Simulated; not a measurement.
# MoSeS (1T monolayer (Janus) type, one sheet): optics runs under varied settings

Which of these optics inputs for MoSeS (1T monolayer (Janus) type, one sheet) end well? Each is run as it stands.

Method: plane waves, PAW; the settings change from run to run, as each input shows.

1 further run of the same task is left out (it didn't finish).

### Step 1. The structure to begin with

It takes space group P3m1 (No. 156, trigonal). The conventional cell has a = 3.253 Å, b = 3.253 Å, c = 30.291 Å, α = 90.00°, β = 90.00°, γ = 120.00°. Around Mo (site symmetry 3m) lie 3 S at 2.41 Å and 3 Se at 2.56 Å. S (site symmetry 3m) has 3 Mo at 2.41 Å as nearest neighbours. Se (site symmetry 3m) has 3 Mo at 2.56 Å as nearest neighbours.

As a file:

```
Mo S Se
1.0
     3.25254    0.00000    0.00000
    -1.62627    2.81678    0.00000
     0.00000    0.00000   30.29136
Mo S Se
1 1 1
Direct
  0.00000 0.00000 0.29962
  0.33333 0.66667 0.34954
  0.66667 0.33333 0.24218
```

Cell and atoms come from an earlier r2SCAN relaxation. No spin polarisation is used; should the compound be magnetic, its bands and low-energy spectrum would differ. The cell holds one sheet and vacuum, and is periodic in the plane alone; ε, where given, is a mean over the whole height of the cell, so ε₂ and ε₁ − 1 scale inversely with that height and aren't the sheet's own values.

For scale, an earlier run with the standard settings (PBE, 9×9×1, gaussian width 0.1 eV, scissors 0 eV) gave tallest peak of ε₂: 25.3 at 0.15 eV.

### Step 2. Try 1

input.yaml

```yaml
crystal:
  lattice:
    - [3.2525386376, 0.0, 0.0]
    - [-1.6262693188, 2.816781087, 0.0]
    - [0.0, 0.0, 30.2913619384]
  atoms:
    - { symbol: Mo, position: [0.0, 0.0, 0.299619772] }
    - { symbol: S, position: [0.3333333333, 0.6666666667, 0.349539633] }
    - { symbol: Se, position: [0.6666666667, 0.3333333333, 0.2421838122] }
  periodic: [true, true, false]
kpoints:
  mp_grid: { grid: [12, 12, 1] }
hamiltonian:
  xc: r2scan
scf:
  occupations: { method: fermi_dirac, width: 0.02 }
output:
  optics:
    e_range: [2, 10]
    de: 0.1
    sigma: 0.05
    scissors: 0
    scheme: gaussian
    drude_damping: 0.05
    bands: { spectra_wanted_up_to: 10 }
```

Launch:

```bash
$ dft run input.yaml --threads 2 --pin off --max-ram 29491MiB --backend cpu --events-out ev --progress --plain --runs-dir out
```

The program printed:

```text
Engine: dft, x86_64-unknown-linux-gnu
Pseudopotentials: kind: paw
Pseudopotential: Mo, paw, valence charge 14, recommended cutoff 500 eV (meta_gga), Mo.paw
Pseudopotential: S, paw, valence charge 6, recommended cutoff 500 eV (meta_gga), S.paw
Pseudopotential: Se, paw, valence charge 16, recommended cutoff 500 eV (meta_gga), Se.paw
Functional definition: r2SCAN
  parameter k0 = 0.174
  parameter k1 = 0.065
  parameter a1 = 4.9479
  exchange = r2scan_x(k0 = k0, k1 = k1, a1 = a1)
  correlation = r2scan_c
Crystal: 3 atoms, lattice volume = 277.520 Å³
Basis set: ecut = 500 eV, 6957 PW (Γ), exchange–correlation on 96×96×900 points (64 copies of the dense FFT grid, shifted against one another)
Bands: 22, of which v1, the nominal top of the filled ones, is band 18 counted from 1 (17 counted from 0)
Symmetry: 6 space group operations
Space group: P3m1 (ITA 156), of the structure as read, at distance tolerance 6.5e-5 Å
k-points: 19 of 144 (time reversal used)
Non-local potential: Mo, projectors of the file, l = 0: 3, l = 1: 2, l = 2: 2, l = 3: 1
Non-local potential: S, projectors of the file, l = 0: 2, l = 1: 2, l = 2: 2
Non-local potential: Se, projectors of the file, l = 0: 2, l = 1: 2, l = 2: 3, l = 3: 1
PAW form: soft (Blöchl's): semilocal exchange-correlation on the pseudo side does not see the compensation charge
PAW frozen core: Mo, regenerated for the run's functional (the file was generated under x = pbe(κ = 0.804, μ = 0.2195149727645171), c = pbe(β = 0.06672455060314922))
PAW frozen core: S, regenerated for the run's functional (the file was generated under x = pbe(κ = 0.804, μ = 0.2195149727645171), c = pbe(β = 0.06672455060314922))
PAW frozen core: Se, regenerated for the run's functional (the file was generated under x = pbe(κ = 0.804, μ = 0.2195149727645171), c = pbe(β = 0.06672455060314922))
PAW one-centre angular grid: Mo, 590 points (default); XC on 160 Gauss nodes
PAW one-centre angular grid: S, 302 points (default); XC on 160 Gauss nodes
PAW one-centre angular grid: Se, 590 points (default); XC on 160 Gauss nodes
Initial density: superposition of atomic densities (neutral atoms: chi_scale 0, normalization atom), corrected by the library's trained network
Initial wavefunctions: pseudopotential atomic-orbital guess
Functional: x = r2scan, c = r2scan; τ floored in thin density (d = 2e-4 eV/Å³)
SCF iter   1: F=—  HF=-11353.241676 eV  |F-HF|=—  |Δ(HF+E_count)|=         —  Δρ=5.77e-3  dr2=3.75e-1  dr2_τ=4.10e-2  ethr=1.77e-3  ⟨swp⟩=14.5  Hψ=3591  notcnv=0
preconditioner: auto → LDOS  [insulator: Δε(μ)=0.184 eV  Ē_g=8.154 eV  σ=0.020 eV  W_gap=0.98  n_scr=18 (ndim 8)  ℏωp=9.5 eV  f_vac=0.767  D(μ)=0.11/eV (n_scr^D=2)  ε∞_Penn≈2.3  β→1.0]
SCF iter   2: F=—  HF=-11353.265831 eV  |F-HF|=—  |Δ(HF+E_count)|=   2.42e-2  Δρ=5.19e-3  dr2=2.98e-1  dr2_τ=2.39e-2  ethr=1.04e-3  ⟨swp⟩=3.8  Hψ=926  notcnv=0
SCF iter   3: F=—  HF=-11353.235283 eV  |F-HF|=—  |Δ(HF+E_count)|=   3.05e-2  Δρ=6.16e-4  dr2=1.61e-3  dr2_τ=1.50e-4  ethr=8.28e-4  ⟨swp⟩=2.2  Hψ=568  notcnv=0
SCF iter   4: F=—  HF=-11353.236692 eV  |F-HF|=—  |Δ(HF+E_count)|=   1.41e-3  Δρ=2.57e-4  dr2=6.48e-4  dr2_τ=1.29e-5  ethr=4.46e-6  ⟨swp⟩=3.5  Hψ=1100  notcnv=0
SCF iter   5: F=—  HF=-11353.236699 eV  |F-HF|=—  |Δ(HF+E_count)|=   6.32e-6  Δρ=6.50e-5  dr2=4.41e-5  dr2_τ=1.04e-6  ethr=1.80e-6  ⟨swp⟩=3.3  Hψ=794  notcnv=0
SCF iter   6: F=—  HF=-11353.236693 eV  |F-HF|=—  |Δ(HF+E_count)|=   5.35e-6  Δρ=2.61e-5  dr2=5.12e-6  dr2_τ=2.99e-7  ethr=1.23e-7  ⟨swp⟩=3.5  Hψ=813  notcnv=0
SCF iter   7: F=—  HF=-11353.236695 eV  |F-HF|=—  |Δ(HF+E_count)|=   1.44e-6  Δρ=7.72e-6  dr2=4.09e-7  dr2_τ=1.32e-8  ethr=1.42e-8  ⟨swp⟩=2.8  Hψ=827  notcnv=0
SCF iter   8: F=—  HF=-11353.236681 eV  |F-HF|=—  |Δ(HF+E_count)|=   1.35e-5  Δρ=2.40e-6  dr2=1.32e-8  dr2_τ=1.04e-9  ethr=1.14e-9  ⟨swp⟩=3.1  Hψ=771  notcnv=0
SCF iter   9: F=—  HF=-11353.236681 eV  |F-HF|=—  |Δ(HF+E_count)|=   3.78e-8  Δρ=5.21e-7  dr2=4.65e-10  dr2_τ=3.62e-11  ethr=3.66e-11  ⟨swp⟩=3.6  Hψ=996  notcnv=0
SCF iter  10: F=—  HF=-11353.236681 eV  |F-HF|=—  |Δ(HF+E_count)|=  7.89e-10  Δρ=1.88e-7  dr2=7.96e-11  dr2_τ=1.01e-11  ethr=1.29e-12  ⟨swp⟩=3.7  Hψ=1020  notcnv=0
SCF iter  11: F=—  HF=-11353.236681 eV  |F-HF|=—  |Δ(HF+E_count)|=  1.75e-10  Δρ=6.32e-8  dr2=1.48e-11  dr2_τ=1.72e-12  ethr=1.00e-12  ⟨swp⟩=3.5  Hψ=891  notcnv=0
SCF iter  12: F=-11353.236681 eV  HF=-11353.236681 eV  |F-HF|=1.40e-10  |Δ(HF+E_count)|=  1.15e-10  Δρ=1.64e-8  dr2=6.67e-13  dr2_τ=4.50e-14  ethr=1.00e-12  ⟨swp⟩=5.4  Hψ=1360  notcnv=0
SCF 1 converged in 12 iterations: F = -11353.236681 eV  dr2 = 6.67e-13
NSCF: frozen V_eff on 19 k-points
Optics k sum: 0 of 19 k-points
[...]
output.optics: what the bands over the 48 summed would add to eps1, eps2 and the energy-loss function is held between a lower and an upper bound (10 Lanczos steps). eps1, eps2 and their loss function (loss_summed_bands) are given on every row as the summed bands alone make them. Along an axis, on a row where the two bounds hold the loss function to about 1 % of the greater of itself and 0.5 % of |1/eps|, its cell (loss_completed) is given, with the completed eps1 and eps2 that it is formed of (a cell that is left empty reads nan in the table and null in the record). The two bounds hold it so along every axis on all 81 rows up to 10.000 eV. The run works to bound the rows up to 10.000 eV and no higher ones: a peak of the loss function over that energy may be left empty with no warning. To have the run work for it, set output.optics.bands.spectra_wanted_up_to to a higher energy. perfect_screening_sum, loss_f_sum_n_eff and, beside carriers, perfect_screening_limit are those of loss_summed_bands: over the bounded function the two sums would run over rows that are not all bounded, and lack what the bands left out lay past the top of the energy grid. Bounded is said of the bands left out alone, which are those that the basis at basis.ecutwfc holds: it says nothing of that cutoff, of the k-point mesh, of what the sum inside its cells errs by (eps2_relative_error), of the factors of all_electron_strengths, nor of how far the SCF is converged. The bands left out are taken at the k-points, and what their mean over the points' cells stands off that by is in neither bound: the run's estimate of it, which the test of a row counts in, is 0.06 % of |eps| at the most among the values given; where the mean stood off by over 0.5 % the points' spread read 0.1 to 3 times that
SCF converged after 12 iterations
Free energy (F): -11353.236681 eV
Harris-Foulkes:  -11353.236681 eV  (|F-HF|=1.40e-10)
Internal energy: -11353.235697 eV  (E = F + TS)
E sigma→0 (E₀):  -11353.236189 eV
Entropy (-TS):   -0.000985 eV (-0.328 meV/atom)
Fermi energy:    -4.889533 eV
--- Per-component energies (eV) ---
  E_band       = -1129.661892
  E_kinetic    = 665.470606
  E_local      = -81204.591010  (includes V_loc(G=0)·N_el)
  E_nonlocal   = -424.061621
  E_hartree    = 40103.003032
  E_xc         = -368.216248
  E_vxc        = -456.210828  (∫ρ·V_xc dr)
  E_paw        = -5751.890581  (= ΣΔE_a)
  E_vpaw       = 56.959603  (= ΣTr[D̂ρ^β])
  E_aug_tail   = -0.000198  (compensation charges beyond the density's cutoff)
  E_vtau       = 26.765548  (kinetic-family band-sum trace: ∫τ·v_τ [+ j·A + Jᵃ·Aᵃ] dr)
  E_ewald      = 35629.146063
  E_core_change = -2.095741  (= ΣΔE_core)
  E_smearing   = -0.000985  (= −TS)
  E_closure    = -0.000000  (closes the sum)
  Σ components = -11353.236681   (vs F -11353.236681, Δ=0.00e0)
--- Band table (eV; the first three rows and the last of 19) ---
  k-point 0: bands = ["-68.7166", "-54.1736", "-54.1736", "-54.1179", "-54.1179", "-54.0959", "-42.0390", "-41.9700", "-41.9700", "-20.6334", "-19.4472", "-11.4712", "-8.8830", "-8.8830", "-8.2176", "-5.9141", "-5.9141", "-5.8173", "-4.9071", "-4.9071", "-1.5561", "-1.5561"]
  k-point 1: bands = ["-68.7145", "-54.1736", "-54.1732", "-54.1180", "-54.1180", "-54.0958", "-42.0345", "-41.9915", "-41.9749", "-20.5266", "-19.4054", "-11.3345", "-9.3429", "-8.8310", "-7.8484", "-6.4923", "-6.2302", "-5.8649", "-4.7712", "-4.6174", "-1.9720", "-1.6335"]
  k-point 2: bands = ["-68.7089", "-54.1736", "-54.1722", "-54.1184", "-54.1181", "-54.0953", "-42.0503", "-42.0218", "-41.9883", "-20.2211", "-19.2867", "-10.9578", "-9.9410", "-8.7329", "-7.9266", "-7.3651", "-6.6576", "-5.9979", "-4.6139", "-4.2635", "-2.5044", "-1.7410"]
  k-point 18: bands = ["-68.6821", "-54.1706", "-54.1701", "-54.1197", "-54.1191", "-54.0929", "-42.1920", "-42.1852", "-41.9625", "-18.4626", "-18.4262", "-10.7401", "-10.6490", "-10.5792", "-8.9870", "-8.9561", "-8.9148", "-4.6128", "-4.4871", "-4.2170", "-1.7698", "-1.6997"]
  the weakly bound empty levels are not read free of the cell's end (no_gap_told)
```

It took 2.5 min on 2 threads of AMD EPYC 7R13 (Zen 3), shared host; peak memory 2.1 GiB.

From the head of optics.tsv:

```
# eps2_relative_error = 0.0015
# drude_weight_relative_error = 0.0156
# drude_damping_ev = 5e-2
# drude_plasma_energy_squared_ev2(xx yy zz xy xz yz) = 1.420432 1.420432 0.000000 0.000000 0.000000 0.000000
# drude_plasma_energy_ev(xx yy zz) = 1.191819 1.191819 0.000000
# f_sum_n_eff(xx yy zz) = 20.838921 20.838921 21.011544 of n_electrons = 36.000000
# n_bands = 48
# n_bands_set_by = photon_energy
# valid_up_to_ev = 14.129177
```

The dielectric function from optics.tsv (yy equals xx), one row in 2 (narrow peaks fall between the rows):

```
E (eV)  ε₂ xx  ε₂ zz  ε₁ xx  ε₁ zz
  2.00   2.72   0.14   0.36   2.95
  2.20   2.59   0.19   0.77   2.93
  2.40   2.71   0.23  -0.05   3.13
  2.60   1.65   0.40  -0.18   3.14
  2.80   1.42   0.57   0.77   3.07
  3.00   1.62   0.50   1.26   3.18
  3.20   1.67   0.75   1.10   3.26
  3.40   1.33   0.64   1.28   2.95
  3.60   1.52   0.60   0.92   3.23
  3.80   1.23   0.63   1.42   3.53
  4.00   1.50   0.84   1.97   4.16
  4.20   1.41   2.39   1.48   4.71
  4.40   1.30   2.72   1.96   3.39
  4.60   2.15   3.10   2.93   3.02
  4.80   2.40   3.09   1.10   2.25
  5.00   2.11   3.05   0.51   1.06
  5.20   1.61   1.75   0.86   1.24
  5.40   1.89   1.92   0.98   1.77
  5.60   2.36   2.33   1.22   1.33
  5.80   2.98   1.77  -0.26   0.96
  6.00   1.73   1.68   0.15   1.56
  6.20   1.32   1.74  -0.04   0.98
  6.40   1.35   1.24   0.31   1.06
  6.60   0.91   0.86  -0.13   1.35
  6.80   0.64   1.05   0.44   1.94
  7.00   0.84   1.94   0.62   2.49
  7.20   0.76   1.66   0.18  -0.15
  7.40   0.52   0.78   0.77   1.15
  7.60   1.06   1.08   0.77   1.44
  7.80   0.95   1.93   0.34   1.71
  8.00   0.44   1.28   0.56   1.48
  8.20   0.93   3.20   1.03   2.38
  8.40   0.56   2.12   0.50  -0.09
  8.60   0.44   1.05   0.74   0.43
  8.80   0.42   0.79   0.90   0.85
  9.00   0.40   0.87   1.07   1.27
  9.20   0.53   1.18   1.29   1.85
  9.40   0.84   1.84   1.37   1.92
  9.60   1.56   3.02   0.81   0.86
  9.80   0.84   1.75   0.76   0.31
 10.00   0.85   1.92   0.90   0.66
```

Tallest peaks of ε₂ (mean of the periodic axes): 3.5 at 2.30 eV, 3.8 at 4.70 eV, 3.0 at 5.80 eV. The bands are partly filled, so the low end hangs on the mesh and the damping.

### Step 3. Try 2

input.yaml: that of step 2 with these lines changed.

```diff
@@ -11,5 +11,5 @@
 kpoints:
-  mp_grid: { grid: [12, 12, 1] }
+  mp_grid: { grid: [6, 6, 1] }
 hamiltonian:
-  xc: r2scan
+  xc: lda
 scf:
@@ -18,8 +18,9 @@
   optics:
-    e_range: [2, 10]
-    de: 0.1
-    sigma: 0.05
+    e_range: [0.5, 30]
+    de: 0.2
+    sigma: 0.15
     scissors: 0
-    scheme: gaussian
-    drude_damping: 0.05
-    bands: { spectra_wanted_up_to: 10 }
+    scheme: fermi_dirac
+    drude_damping: 0.1
+    bands: { spectra_wanted_up_to: 30 }
+    kdotp_interpolation: "off"
```

Launch:

```bash
$ dft run input.yaml --threads 2 --pin off --max-ram 29491MiB --backend cpu --events-out ev --progress --plain --runs-dir out
```

The program printed:

```text
Engine: dft, x86_64-unknown-linux-gnu
Pseudopotentials: kind: paw
Pseudopotential: Mo, paw, valence charge 14, recommended cutoff 420 eV (normal), Mo.paw
Pseudopotential: S, paw, valence charge 6, recommended cutoff 420 eV (normal), S.paw
Pseudopotential: Se, paw, valence charge 16, recommended cutoff 420 eV (normal), Se.paw
Functional definition: SPW92
  exchange = slater_x
  correlation = pw_c
Crystal: 3 atoms, lattice volume = 277.520 Å³
Basis set: ecut = 420 eV, 5537 PW (Γ)
Bands: 22, of which v1, the nominal top of the filled ones, is band 18 counted from 1 (17 counted from 0)
Symmetry: 6 space group operations
Space group: P3m1 (ITA 156), of the structure as read, at distance tolerance 6.5e-5 Å
k-points: 7 of 36 (time reversal used)
Non-local potential: Mo, projectors of the file, l = 0: 3, l = 1: 2, l = 2: 2, l = 3: 1
Non-local potential: S, projectors of the file, l = 0: 2, l = 1: 2, l = 2: 2
Non-local potential: Se, projectors of the file, l = 0: 2, l = 1: 2, l = 2: 3, l = 3: 1
PAW form: soft (Blöchl's): semilocal exchange-correlation on the pseudo side does not see the compensation charge
PAW frozen core: Mo, regenerated for the run's functional, and the local potential with it (the file was generated under x = pbe(κ = 0.804, μ = 0.2195149727645171), c = pbe(β = 0.06672455060314922))
PAW frozen core: S, regenerated for the run's functional, and the local potential with it (the file was generated under x = pbe(κ = 0.804, μ = 0.2195149727645171), c = pbe(β = 0.06672455060314922))
PAW frozen core: Se, regenerated for the run's functional, and the local potential with it (the file was generated under x = pbe(κ = 0.804, μ = 0.2195149727645171), c = pbe(β = 0.06672455060314922))
PAW one-centre angular grid: Mo, 590 points (default); XC on 64 Gauss nodes
PAW one-centre angular grid: S, 110 points (default); XC on 64 Gauss nodes
PAW one-centre angular grid: Se, 590 points (default); XC on 64 Gauss nodes
Initial density: superposition of atomic densities (neutral atoms: chi_scale 0, normalization atom), corrected by the library's trained network
Initial wavefunctions: pseudopotential atomic-orbital guess
Functional: x = slater, c = lda
SCF iter   1: F=—  HF=-11097.288880 eV  |F-HF|=—  |Δ(HF+E_count)|=         —  Δρ=3.64e-3  dr2=1.82e-1  ethr=1.77e-3  ⟨swp⟩=14.4  Hψ=1238  notcnv=0
preconditioner: auto → LDOS  [insulator: Δε(μ)=0.665 eV  Ē_g=7.643 eV  σ=0.020 eV  W_gap=0.70  n_scr=18 (ndim 8)  ℏωp=9.5 eV  f_vac=0.767  D(μ)=3.99/eV (n_scr^D=14)  ε∞_Penn≈2.5  β→1.0]
SCF iter   2: F=—  HF=-11097.281143 eV  |F-HF|=—  |Δ(HF+E_count)|=   7.74e-3  Δρ=1.66e-3  dr2=8.45e-2  ethr=5.05e-4  ⟨swp⟩=2.0  Hψ=247  notcnv=0
SCF iter   3: F=—  HF=-11097.275868 eV  |F-HF|=—  |Δ(HF+E_count)|=   5.28e-3  Δρ=1.02e-3  dr2=1.78e-2  ethr=2.35e-4  ⟨swp⟩=2.4  Hψ=205  notcnv=0
SCF iter   4: F=—  HF=-11097.274715 eV  |F-HF|=—  |Δ(HF+E_count)|=   1.15e-3  Δρ=4.40e-4  dr2=8.62e-4  ethr=4.95e-5  ⟨swp⟩=3.0  Hψ=265  notcnv=0
SCF iter   5: F=—  HF=-11097.274665 eV  |F-HF|=—  |Δ(HF+E_count)|=   5.00e-5  Δρ=8.55e-5  dr2=2.35e-5  ethr=2.39e-6  ⟨swp⟩=3.1  Hψ=291  notcnv=0
SCF iter   6: F=—  HF=-11097.274665 eV  |F-HF|=—  |Δ(HF+E_count)|=   1.01e-7  Δρ=2.45e-5  dr2=4.39e-6  ethr=6.52e-8  ⟨swp⟩=3.1  Hψ=331  notcnv=0
SCF iter   7: F=—  HF=-11097.274669 eV  |F-HF|=—  |Δ(HF+E_count)|=   3.93e-6  Δρ=1.23e-5  dr2=7.20e-7  ethr=1.22e-8  ⟨swp⟩=3.9  Hψ=351  notcnv=0
SCF iter   8: F=—  HF=-11097.274664 eV  |F-HF|=—  |Δ(HF+E_count)|=   5.22e-6  Δρ=3.90e-6  dr2=1.25e-7  ethr=2.00e-9  ⟨swp⟩=3.3  Hψ=352  notcnv=0
SCF iter   9: F=—  HF=-11097.274664 eV  |F-HF|=—  |Δ(HF+E_count)|=   1.08e-9  Δρ=1.24e-6  dr2=9.58e-9  ethr=3.48e-10  ⟨swp⟩=3.7  Hψ=325  notcnv=0
SCF iter  10: F=—  HF=-11097.274664 eV  |F-HF|=—  |Δ(HF+E_count)|=  8.33e-10  Δρ=3.91e-7  dr2=1.66e-9  ethr=2.66e-11  ⟨swp⟩=3.1  Hψ=284  notcnv=0
SCF iter  11: F=—  HF=-11097.274664 eV  |F-HF|=—  |Δ(HF+E_count)|=  2.00e-11  Δρ=1.57e-7  dr2=1.09e-10  ethr=4.60e-12  ⟨swp⟩=3.0  Hψ=247  notcnv=0
SCF iter  12: F=—  HF=-11097.274664 eV  |F-HF|=—  |Δ(HF+E_count)|=  1.42e-10  Δρ=5.82e-8  dr2=3.01e-11  ethr=1.00e-12  ⟨swp⟩=2.1  Hψ=231  notcnv=0
SCF iter  13: F=-11097.274664 eV  HF=-11097.274664 eV  |F-HF|=1.04e-10  |Δ(HF+E_count)|=  1.09e-10  Δρ=1.62e-8  dr2=1.25e-12  ethr=1.00e-12  ⟨swp⟩=5.1  Hψ=513  notcnv=0
SCF 1 converged in 13 iterations: F = -11097.274664 eV  dr2 = 1.25e-12
NSCF: frozen V_eff on 7 k-points
SCF converged after 13 iterations
Free energy (F): -11097.274664 eV
Harris-Foulkes:  -11097.274664 eV  (|F-HF|=1.04e-10)
Internal energy: -11097.270179 eV  (E = F + TS)
E sigma→0 (E₀):  -11097.272421 eV
Entropy (-TS):   -0.004485 eV (-1.495 meV/atom)
Fermi energy:    -5.001805 eV
--- Per-component energies (eV) ---
  E_band       = -1107.958177
  E_kinetic    = 667.178677
  E_local      = -81226.018082  (includes V_loc(G=0)·N_el)
  E_nonlocal   = -411.411105
  E_hartree    = 40108.274437
  E_xc         = -381.957106
  E_vxc        = -414.470597  (∫ρ·V_xc dr)
  E_paw        = -5485.325859  (= ΣΔE_a)
  E_vpaw       = 60.214686  (= ΣTr[D̂ρ^β])
  E_aug_tail   = -0.000580  (compensation charges beyond the density's cutoff)
  E_ewald      = 35629.146063
  E_core_change = 2.843376  (= ΣΔE_core)
  E_smearing   = -0.004485  (= −TS)
  E_closure    = -0.000000  (closes the sum)
  Σ components = -11097.274664   (vs F -11097.274664, Δ=0.00e0)
--- Band table (eV; the first three rows and the last of 7) ---
  k-point 0: bands = ["-66.6598", "-53.4974", "-53.4974", "-53.4494", "-53.4494", "-53.4303", "-40.7913", "-40.7059", "-40.7059", "-20.0676", "-18.8502", "-11.3175", "-8.7851", "-8.7851", "-8.1247", "-5.9907", "-5.9907", "-5.9271", "-4.9309", "-4.9309", "-1.8153", "-1.8153"]
  k-point 1: bands = ["-66.6527", "-53.4974", "-53.4962", "-53.4498", "-53.4495", "-53.4297", "-40.7830", "-40.7750", "-40.7234", "-19.6801", "-18.6854", "-10.8148", "-9.8019", "-8.6297", "-7.8917", "-7.3069", "-6.6636", "-6.0767", "-4.7813", "-4.3585", "-2.8442", "-1.9953"]
  k-point 2: bands = ["-66.6385", "-53.4974", "-53.4937", "-53.4506", "-53.4498", "-53.4285", "-40.9321", "-40.7583", "-40.7444", "-18.8190", "-18.2407", "-10.7944", "-10.3135", "-9.5222", "-8.7569", "-7.8910", "-6.7583", "-6.6910", "-4.2847", "-4.2296", "-2.0929", "-1.8833"]
  k-point 6: bands = ["-66.6279", "-53.4947", "-53.4944", "-53.4509", "-53.4504", "-53.4276", "-40.9174", "-40.9114", "-40.7211", "-18.0524", "-17.7884", "-10.6004", "-10.5234", "-10.4287", "-8.8564", "-8.8144", "-8.7977", "-4.7823", "-4.6261", "-4.4218", "-2.0845", "-2.0169"]
  the weakly bound empty levels are not read free of the cell's end (no_gap_told)
```

Wall time 28 s (2 threads of AMD EPYC 7R13 (Zen 3), shared host); peak memory 1.1 GiB.

optics.tsv begins:

```
# drude_damping_ev = 1e-1
# drude_plasma_energy_squared_ev2(xx yy zz xy xz yz) = 0.135665 0.135665 0.000000 -0.000000 0.000000 0.000000
# drude_plasma_energy_ev(xx yy zz) = 0.368327 0.368327 0.000000
# f_sum_n_eff(xx yy zz) = 23.531053 23.531053 23.961053 of n_electrons = 36.000000
# n_bands = 178
# n_bands_set_by = photon_energy
# valid_up_to_ev = 41.062543
```

The dielectric function from optics.tsv (yy equals xx), one row in 10 (narrow peaks fall between the rows):

```tsv
E (eV)	ε₂ xx	ε₂ zz	ε₁ xx	ε₁ zz
0.60	3.76	0.04	11.77	2.87
2.60	2.28	0.57	0.42	3.43
4.60	2.29	3.49	0.50	2.87
6.60	1.22	1.79	0.84	1.48
8.60	0.68	1.71	1.08	1.41
10.60	1.13	0.90	0.69	0.09
12.60	0.65	0.57	0.61	0.40
14.60	0.38	0.29	0.47	0.43
16.60	0.14	0.17	0.63	0.54
18.60	0.11	0.10	0.71	0.68
20.60	0.07	0.06	0.76	0.77
22.60	0.04	0.04	0.83	0.82
24.60	0.04	0.04	0.86	0.84
26.60	0.03	0.03	0.90	0.87
28.60	0.03	0.03	0.92	0.91
```

Tallest peaks of ε₂ (mean of the periodic axes): 11.3 at 1.00 eV, 4.3 at 1.80 eV, 3.1 at 4.40 eV. The bands are partly filled, so the low end hangs on the mesh and the damping.

(Continued in part 2 of 2.)
